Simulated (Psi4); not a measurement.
# RbBr (SMILES [Br][Rb]): DSD-PBEP86/def2-TZVP (core potential, density fitting for correlation), part 2 of 2

Psi4 1.11. The steps go on from the part before.

## (3) The triplet at the same level

brrb.xyz

```xyz
2
BrRb
Br     0.000000     0.000000     0.000000
Rb     0.000000     0.000000     2.944744
```

brrb.py

```python
import psi4

psi4.set_memory(1600000000)
psi4.set_num_threads(1)
psi4.core.set_output_file('brrb.out', False)

with open('brrb.xyz') as f:
    atoms = ''.join(f.readlines()[2:])
molecule = psi4.geometry('0 3\n' + atoms + 'symmetry c1')

psi4.set_options({
    'basis': 'def2-TZVP',
    'reference': 'uks',
    'puream': True,
    'e_convergence': 1e-09,
    'd_convergence': 1e-08,
    'scf_type': 'pk',
    'dft_radial_points': 99,
    'dft_spherical_points': 590,
    'num_frozen_docc': 9,
    'maxiter': 200,
})

result, w = psi4.energy('dsd-pbep86', molecule=molecule, return_wfn=True)
print('E =', round(result, 9))
```

The run is started by

```console
$ python brrb.py
```

brrb.out:

```text
=> Loading Basis Set <=

    Name: DEF2-TZVP
    Role: ORBITAL
    Keyword: BASIS

    !!!  WARNING: ECP capability is in beta. Please check occupations closely.  !!!

         ---------------------------------------------------------
                                   SCF
                              UKS Reference
                        1 Threads,   1525 MiB Core
         ---------------------------------------------------------

  ==> Geometry <==

    Molecular point group: c1
    Full point group: C_inf_v

    Geometry (in Angstrom), charge = 0, multiplicity = 3:

       Center              X                  Y                   Z               Mass
    ------------   -----------------  -----------------  -----------------  -----------------
         BR           0.000000000000     0.000000000000    -1.526236275482    78.918337600000
         RB           0.000000000000     0.000000000000     1.418507724518    84.911789737900

  Running in c1 symmetry.

  Rotational constants: A = ************  B =      0.04753  C =      0.04753 [cm^-1]
  Rotational constants: A = ************  B =   1424.85265  C =   1424.85265 [MHz]
  Nuclear repulsion =   56.606218184348116

  Charge       = 0
  Multiplicity = 3
  Electrons    = 44
  Nalpha       = 23
  Nbeta        = 21

  ==> Algorithm <==

  SCF Algorithm Type is PK.
  DIIS enabled.
  MOM disabled.
  Fractional occupation disabled.
  Guess Type is SAD.
  Energy threshold   = 1.00e-09
  Density threshold  = 1.00e-08
  Integral threshold = 1.00e-12

  ==> Primary Basis <==

  Basis Set: DEF2-TZVP
    Blend: DEF2-TZVP
    Number of shells: 29
    Number of basis functions: 81
    Number of Cartesian functions: 91
    Spherical Harmonics?: true
    Max angular momentum: 3

  Core potential: DEF2-TZVP
    Number of shells: 4
    Number of ECP primitives: 10
    Number of ECP core electrons: 28
    Max angular momentum: 3

  ==> DFT Potential <==

   => LibXC <=

    Version 7.1.2

   => Composite Functional: DSD-PBEP86 <=

    DSD-PBEP86 SCS Double Hybrid XC Functional (not dispersion corrected)

    Deriv               =              1
    GGA                 =           TRUE
    Meta                =          FALSE

    Exchange Hybrid     =           TRUE
    MP2 Hybrid          =           TRUE

   => Exchange Functionals <=

    0.2800     XC_GGA_X_PBE

   => Exact (HF) Exchange <=

    0.7200               HF

   => Correlation Functionals <=

    0.4400     XC_GGA_C_P86

   => MP2 Correlation <=

    MP2 SCS Hybrid      =           TRUE
    MP2 OS Alpha        =       0.510000
    MP2 SS Alpha        =       0.360000

   => LibXC Density Thresholds  <==

    XC_GGA_C_P86:  1.00E-15
    XC_GGA_X_PBE:  1.00E-15

   => Molecular Quadrature <=

    Radial Scheme          =       TREUTLER
    Pruning Scheme         =           NONE
    Nuclear Scheme         =       TREUTLER

    Blocking Scheme        =         OCTREE
    BS radius alpha        =              1
    Pruning alpha          =              1
    Radial Points          =             99
    Spherical Points       =            590
    Total Points           =         112673
    Total Blocks           =           1059
    Max Points             =            255
    Max Functions          =             80
    Weights Tolerance      =       1.00E-15

  ==> Integral Setup <==

  Using in-core PK algorithm.
   Calculation information:
      Number of atoms:                   2
      Number of AO shells:              29
      Number of primitives:             56
      Number of atomic orbitals:        91
      Number of basis functions:        81

      Integral cutoff                 1.00e-12
      Number of threads:                 1

  Performing in-core PK
  Using 11032362 doubles for integral storage.
  We computed 88522 shell quartets total.
  Whereas there are 94830 unique shell quartets.

  ==> DiskJK: Disk-Based J/K Matrices <==

    J tasked:                  Yes
    K tasked:                  Yes
    wK tasked:                  No
    Memory [MiB]:              944
    Schwarz Cutoff:          1E-12

  Cached 100.0% of DFT collocation blocks in 0.195 [GiB].

  Minimum eigenvalue in the overlap matrix is 1.7627473010E-02.
  Reciprocal condition number of the overlap matrix is 4.9031068631E-03.
    Using symmetric orthogonalization.

  ==> Pre-Iterations <==

  SCF Guess: Superposition of Atomic Densities via on-the-fly atomic UHF (no occupation information).

   -------------------------
    Irrep   Nso     Nmo
   -------------------------
     A         81      81
   -------------------------
    Total      81      81
   -------------------------

  ==> Iterations <==

                        Total Energy        Delta E     RMS |[F,P]|

   @UKS iter SAD: -2594.79264796133793   -2.59479e+03   0.00000e+00
   @UKS iter   1: -2596.84011646371755   -2.04747e+00   1.53730e-02 ADIIS/DIIS
   @UKS iter   2: -2596.98341756673062   -1.43301e-01   9.41871e-03 ADIIS/DIIS
   @UKS iter   3: -2597.05110016277786   -6.76826e-02   4.74067e-04 ADIIS/DIIS
   @UKS iter   4: -2597.05154167670844   -4.41514e-04   5.94044e-05 DIIS
   @UKS iter   5: -2597.05159229295487   -5.06162e-05   1.51399e-05 DIIS
   @UKS iter   6: -2597.05159780555141   -5.51260e-06   4.06008e-06 DIIS
   @UKS iter   7: -2597.05159837209476   -5.66543e-07   1.63126e-06 DIIS
   @UKS iter   8: -2597.05159848465792   -1.12563e-07   3.62135e-07 DIIS
   @UKS iter   9: -2597.05159849136817   -6.71025e-09   1.44106e-07 DIIS
   @UKS iter  10: -2597.05159849244092   -1.07275e-09   5.87431e-08 DIIS
   @UKS iter  11: -2597.05159849270876   -2.67846e-10   1.65298e-08 DIIS
   @UKS iter  12: -2597.05159849272331   -1.45519e-11   4.45859e-09 DIIS
  Energy and wave function converged.

  ==> Post-Iterations <==

   Electrons on quadrature grid:
      Nalpha   =   23.0000015598 ; deviation = 1.560e-06
      Nbeta    =   21.0000015248 ; deviation = 1.525e-06
      Ntotal   =   44.0000030846 ; deviation = 3.085e-06

   @Spin Contamination Metric:   6.216219887E-03
   @S^2 Expected:                2.000000000E+00
   @S^2 Observed:                2.006216220E+00
   @S   Expected:                1.000000000E+00
   @S   Observed:                1.000000000E+00

    Orbital Energies [Eh]
    ---------------------

    Alpha Occupied:

       1A   -487.596249     2A    -64.309988     3A    -57.822930
       4A    -57.815310     5A    -57.815282     6A     -9.522921
       7A     -7.218709     8A     -7.196006     9A     -7.195855
      10A     -3.082377    11A     -3.076930    12A     -3.076918
      13A     -3.060731    14A     -3.060696    15A     -1.472688
      16A     -1.010486    17A     -0.756632    18A     -0.751712
      19A     -0.751073    20A     -0.515234    21A     -0.456364
      22A     -0.453783    23A     -0.120295

    Alpha Virtual:

      24A     -0.000832    25A      0.001991    26A      0.006192
      27A      0.025922    28A      0.025973    29A      0.026947
      30A      0.028032    31A      0.028609    32A      0.046456
      33A      0.084743    34A      0.088031    35A      0.091409
      36A      0.092689    37A      0.093523    38A      0.098879
      39A      0.103062    40A      0.138372    41A      0.292829
      42A      0.296402    43A      0.319937    44A      0.330266
      45A      0.332752    46A      0.348410    47A      0.365361
      48A      0.365990    49A      0.422156    50A      0.422159
      51A      0.458924    52A      0.471426    53A      0.485706
      54A      0.650415    55A      0.652799    56A      0.691199
      57A      0.797316    58A      0.972312    59A      1.408401
      60A      1.409898    61A      1.441916    62A      1.477152
      63A      1.511250    64A      1.596956    65A      1.601446
      66A      1.615877    67A      1.616298    68A      1.623664
      69A      1.658090    70A      1.717886    71A      1.758471
      72A      1.759576    73A      1.808440    74A      4.178276
      75A      4.180984    76A      4.211987    77A      4.242600
      78A      4.292840    79A      7.547785    80A     13.080985
      81A     39.406459

    Beta Occupied:

       1A   -487.592519     2A    -64.307935     3A    -57.814096
       4A    -57.814000     5A    -57.813272     6A     -9.515992
       7A     -7.195904     8A     -7.193820     9A     -7.193811
      10A     -3.072505    11A     -3.069408    12A     -3.069358
      13A     -3.060045    14A     -3.060012    15A     -1.469680
      16A     -0.926308    17A     -0.752771    18A     -0.749245
      19A     -0.749093    20A     -0.437128    21A     -0.435269

    Beta Virtual:

      22A     -0.154804    23A     -0.010538    24A      0.017589
      25A      0.017752    26A      0.019011    27A      0.030198
      28A      0.030237    29A      0.031465    30A      0.031797
      31A      0.031892    32A      0.063913    33A      0.101335
      34A      0.101565    35A      0.103756    36A      0.103877
      37A      0.105581    38A      0.112774    39A      0.114223
      40A      0.148980    41A      0.307207    42A      0.323984
      43A      0.335236    44A      0.370402    45A      0.371399
      46A      0.378390    47A      0.378936    48A      0.381988
      49A      0.426637    50A      0.426646    51A      0.475419
      52A      0.480529    53A      0.494726    54A      0.660135
      55A      0.660821    56A      0.702885    57A      0.810543
      58A      0.987135    59A      1.452178    60A      1.453428
      61A      1.482167    62A      1.484065    63A      1.527803
      64A      1.648219    65A      1.649158    66A      1.651828
      67A      1.652033    68A      1.657714    69A      1.659718
      70A      1.766767    71A      1.768498    72A      1.770515
      73A      1.819436    74A      4.201222    75A      4.201357
      76A      4.232256    77A      4.245274    78A      4.299484
      79A      7.560295    80A     13.082362    81A     39.406760

    Final Occupation by Irrep:
              A
    DOCC [    21 ]
    SOCC [     2 ]
    NA   [    23 ]
    NB   [    21 ]

  @UKS Final Energy: -2597.05159849272331

   => Energetics <=

    Nuclear Repulsion Energy =             56.6062181843481156
    One-Electron Energy =               -3733.0253248146186706
    Two-Electron Energy =                1106.2993492380646785
    DFT Exchange-Correlation Energy =     -26.9318411005176586
    Empirical Dispersion Energy =           0.0000000000000000
    VV10 Nonlocal Energy =                  0.0000000000000000
    Total Energy =                      -2597.0515984927233148

  UHF NO Occupations:
  HONO-2 :   21  A 1.9974794
  HONO-1 :   22  A 1.0000000
  HONO-0 :   23  A 1.0000000
  LUNO+0 :   24  A 0.0025206
  LUNO+1 :   25  A 0.0002477
  LUNO+2 :   26  A 0.0002323
  LUNO+3 :   27  A 0.0000424

Computation Completed

Properties will be evaluated at   0.000000,   0.000000,   0.000000 [a0]

Properties computed using the SCF density matrix

 Multipole Moments:

 ------------------------------------------------------------------------------------
     Multipole            Electronic (a.u.)      Nuclear  (a.u.)        Total (a.u.)
 ------------------------------------------------------------------------------------

 L = 1.  Multiply by 2.5417464519 to convert [e a0] to [Debye]
 Dipole X            :         -0.0000021            0.0000000           -0.0000021
 Dipole Y            :         -0.0000059            0.0000000           -0.0000059
 Dipole Z            :         75.7953334          -76.8205798           -1.0252464
 Magnitude           :                                                    1.0252464

 ------------------------------------------------------------------------------------

	total time  =          4 seconds =       0.07 minutes

   => Loading Basis Set <=

    Name: (DEF2-TZVP AUX)
    Role: RIFIT
    Keyword: DF_BASIS_MP2

	 --------------------------------------------------------
	                          DF-MP2
	      2nd-Order Density-Fitted Moller-Plesset Theory
	              UMP2 Wavefunction,   1 Threads

	 --------------------------------------------------------

	 --------------------------------------------------------
	                 NBF =    81, NAUX =   238
	 --------------------------------------------------------
	   CLASS    FOCC     OCC    AOCC    AVIR     VIR    FVIR
	   ALPHA       9      23      14      58      58       0
	    BETA       9      21      12      60      60       0
	 --------------------------------------------------------

	-----------------------------------------------------------
	 ==================> DF-MP2 Energies <====================
	-----------------------------------------------------------
	 Reference Energy          =   -2597.0515984927233148 [Eh]
	 Singles Energy            =      -0.0000000000000000 [Eh]
	 Same-Spin Energy          =      -0.1076674070500546 [Eh]
	 Opposite-Spin Energy      =      -0.2456498439989218 [Eh]
	 Correlation Energy        =      -0.3533172510489764 [Eh]
	 Total Energy              =   -2597.4049157437721078 [Eh]
	-----------------------------------------------------------
	 ================> DF-SCS-MP2 Energies <==================
	-----------------------------------------------------------
	 SCS Same-Spin Scale       =       0.3600000000000000 [-]
	 SCS Opposite-Spin Scale   =       0.5100000000000000 [-]
	 SCS Same-Spin Energy      =      -0.0387602665380196 [Eh]
	 SCS Opposite-Spin Energy  =      -0.1252814204394501 [Eh]
	 SCS Correlation Energy    =      -0.3306689484820576 [Eh]
	 SCS Total Energy          =   -2597.3822674412053857 [Eh]
	-----------------------------------------------------------

    DSD-PBEP86 Energy Summary
    -------------------------
    DFT Reference Energy                  = -2597.0515984927233148
    Scaled MP2 Correlation                =    -0.1640416869774698
    @Final double-hybrid DFT total energy = -2597.2156401797005856

	total time  =          0 seconds =       0.00 minutes
```

Standard output:

```text
E = -2597.21564018
```

Run time: 4.8 s. Hardware: 1 thread of AMD EPYC 9R45 (Zen 5), shared host; peak memory 0.52 GiB.

## (4) Summary of results

This closing draws on all 2 parts.

Level: DSD-PBEP86/def2-TZVP (core potential, density fitting for correlation), 9 core orbitals frozen.

```
                                                         quantity           value
                                            singlet: total energy  -2597.37375 Eh
                       singlet: HOMO energy (SCF part's orbitals)        -7.50 eV
                       singlet: LUMO energy (SCF part's orbitals)        -0.65 eV
                     singlet: HOMO–LUMO gap (SCF part's orbitals)         6.85 eV
                                            triplet: total energy  -2597.21564 Eh
triplet: HOMO energy (SCF part's orbitals) (highest over α and β)        -3.27 eV
                                                    triplet: ⟨S²⟩           2.006
                 vertical energy of the triplet above the singlet        4.303 eV
```

What this shows: At this shape the triplet lies 4.30 eV (99 kcal/mol) above the singlet.
